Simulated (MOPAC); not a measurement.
# AlHSClF (SMILES [F][Al]([SH])[Cl]): PM6-D3H4

Aim: the vertical ionisation energy of AlHSClF at PM6-D3H4, from 2 runs. 

The results are computed with MOPAC 23.2.5.

3 further runs of the same task are left out: 1 that didn't finish, 2 set aside as unsound or not needed.

## (1) The molecule

AlHSClF has 5 atoms, charge 0, and is taken as a singlet. SMILES: `[F][Al]([SH])[Cl]`. The shape was relaxed beforehand at PM6-D3H4. This is one conformer, not always the lowest.

Bond lengths: F1–Al2 1.622 Å, Al2–S3 2.137 Å, Al2–Cl4 2.072 Å, S3–H5 1.364 Å. Angles: F1–Al2–S3 121.0°, F1–Al2–Cl4 113.4°, S3–Al2–Cl4 125.6°, Al2–S3–H5 96.9°.

## (2) Vibrational wavenumbers at PM6-D3H4

job.mop

```
THERMO(200,600,200) FORCE PM6-D3H4 AUX(PRECISION=9) THREADS=1


F -1.105434 1 -1.505034 1 1.062537 1
Al -0.402086 1 -0.357150 1 0.158174 1
S 1.621808 1 0.231839 1 0.508338 1
Cl -1.650447 1 0.422219 1 -1.300871 1
H 1.692221 1 1.171478 1 -0.478495 1
```

On the command line:

```bash
$ mopac job.mop
```

job.out:

```text
MOPAC v23.2.5
PM6-D3H4 CALCULATION RESULTS
[...]
           Empirical Formula: H F Al S Cl  =     5 atoms
      MOLECULAR POINT GROUP   :   Cs
[...]
 DIPOLE           X         Y         Z       TOTAL
 POINT-CHG.     1.785     0.515    -0.001     1.857
 HYBRID        -0.010     0.446     0.000     0.446
 SUM            1.774     0.961    -0.000     2.018
          GRADIENT NORM =   0.01100
[...]
          ZERO POINT ENERGY       9.276 KCAL/MOL
[...]
 FREQUENCY           132.19         Al2 -- S 3         +53.1% (300.1%)      0.0%
[...]
 FREQUENCY           170.50         F 1 -- Al2         +40.6% (128.6%)      0.0%
[...]
 FREQUENCY           724.03         Al2 -- Cl4         +36.6% ( 83.1%)     92.5%
[...]
 FREQUENCY           835.79         S 3 -- H 5         +78.2% ( 92.5%)      0.8%
[...]
 FREQUENCY          1002.45         F 1 -- Al2         +67.8% ( 98.9%)    100.0%
[...]
 FREQUENCY          2647.99         S 3 -- H 5         +99.9% (100.0%)    100.0%
[...]
   TEMP. (K)   PARTITION FUNCTION   H.O.F.    ENTHALPY  HEAT CAPACITY ENTROPY
                                   KCAL/MOL   CAL/MOLE    CAL/K/MOL  CAL/K/MOL
 298.00  VIB.     0.9862D+01                  1718.8724    10.3501    10.3161
         ROT.     0.2245D+06                   888.2803     2.9808    27.4666
         INT.     0.2214D+07                  2607.1527    13.3309    37.7827
         TRA.     0.1185D+28                  1480.4672     4.9680    40.1194
         TOT.                     -165.298    4087.6198    18.2989    77.9021
 200.00  VIB.     0.3694D+01                   811.9240     8.0380     6.6562
         ROT.     0.1234D+06                   596.1613     2.9808    26.2780
[...]
           FORCE CONSTANT IN CARTESIAN COORDINATES (Millidynes/A)
    ATOM   CHEMICAL       X               Y               Z
   NUMBER   SYMBOL  FORCE CONSTANT  FORCE CONSTANT  FORCE CONSTANT
      1       F        6.550578        0.206201        0.092158
      2      Al        7.762989        5.842137        0.595899
      3       S        4.330643        4.145980        0.090586
      4      Cl        0.741713        3.562621        0.059521
      5       H        3.509245        0.912760        0.028958
[...]
 * JOB ENDED NORMALLY *
[...]
```

It took 0.24 s on 1 thread of AMD EPYC 7R43 (Zen 3), shared host.

## (3) The doublet cation: the energy at PM6-D3H4

run.mop

```
PM6-D3H4 CHARGE=1 UHF 1SCF DISP AUX(PRECISION=6) T=10M THREADS=1
job AlClFHS

F     -1.105434 +1    -1.505034 +1     1.062537 +1
Al    -0.402086 +1    -0.357150 +1     0.158174 +1
S      1.621808 +1     0.231839 +1     0.508338 +1
Cl    -1.650447 +1     0.422219 +1    -1.300871 +1
H      1.692221 +1     1.171478 +1    -0.478495 +1
```

On the command line:

```bash
$ mopac run.mop
```

run.out:

```text
MOPAC v23.2.5
PM6-D3H4 CALCULATION RESULTS
[...]
           Empirical Formula: H F Al S Cl  =     5 atoms
      MOLECULAR POINT GROUP   :   Cs
[...]
     SCF FIELD WAS ACHIEVED
[...]
                              SUM =         62.79638 KCAL/MOL = FINAL HEAT OF FORMATION
          TOTAL ENERGY            =       -960.04646 EV
          ELECTRONIC ENERGY       =      -1959.91796 EV
          CORE-CORE REPULSION     =        999.87151 EV
          COSMO AREA              =        122.94 SQUARE ANGSTROMS
          COSMO VOLUME            =        112.22 CUBIC ANGSTROMS
          IONIZATION POTENTIAL    =         15.555865 EV
          ALPHA SOMO LUMO (EV)    =        -15.586 -7.023
          BETA  SOMO LUMO (EV)    =        -15.556 -9.548
          NO. OF ALPHA ELECTRONS  =         12
          NO. OF BETA  ELECTRONS  =         11
          MOLECULAR WEIGHT        =        114.5008         POINT GROUP:  Cs
[...]
                             CARTESIAN COORDINATES
   1    F       -1.105434000    -1.505034000     1.062537000
   2   Al       -0.402086000    -0.357150000     0.158174000
   3    S        1.621808000     0.231839000     0.508338000
   4   Cl       -1.650447000     0.422219000    -1.300871000
   5    H        1.692221000     1.171478000    -0.478495000
           Empirical Formula: H F Al S Cl  =     5 atoms
      MOLECULAR POINT GROUP   :   Cs
[...]
              NET ATOMIC CHARGES AND DIPOLE CONTRIBUTIONS
  ATOM NO.   TYPE          CHARGE      No. of ELECS.   s-Pop       p-Pop       d-Pop
    1          F          -0.334772        7.3348     1.96508     5.36969
    2         Al           0.958505        2.0415     0.81311     1.16627     0.06211
    3          S           0.394452        5.6055     1.90069     3.52967     0.17519
    4         Cl          -0.229603        7.2296     1.99006     5.23529     0.00425
    5          H           0.211418        0.7886     0.78858
 DIPOLE           X         Y         Z       TOTAL
 POINT-CHG.     8.076     2.553     1.177     8.551
 HYBRID         0.606     0.001     0.296     0.675
 SUM            8.682     2.554     1.473     9.169
[...]
                    (S**2)  =    0.755485
[...]
 * JOB ENDED NORMALLY *
[...]
```

It took 0.06 s on 1 thread of AMD EPYC 7R43 (Zen 3), shared host.

## (4) Outcome

At PM6-D3H4:

```
                                          quantity            value
                run 2, PM6-D3H4: heat of formation  -165.3 kcal/mol
       run 2, PM6-D3H4: lowest harmonic wavenumber         132 cm⁻¹
      run 2, PM6-D3H4: highest harmonic wavenumber        2648 cm⁻¹
                run 2, PM6-D3H4: zero-point energy      38.8 kJ/mol
                      doublet cation: total energy     -35.28106 Eh
        doublet cation: HOMO energy (over α and β)        -15.56 eV
        doublet cation: LUMO energy (over α and β)         -9.55 eV
                 doublet cation: dispersion energy     -1.10 kJ/mol
                 doublet cation: heat of formation    62.8 kcal/mol
                              doublet cation: ⟨S²⟩            0.755
vertical ionisation energy (to the doublet cation)         9.891 eV
```

What this shows: The vertical ionisation energy comes to 9.89 eV (228 kcal/mol). All 9 modes (run 2, PM6-D3H4) are real, so the shape is a minimum at this level.
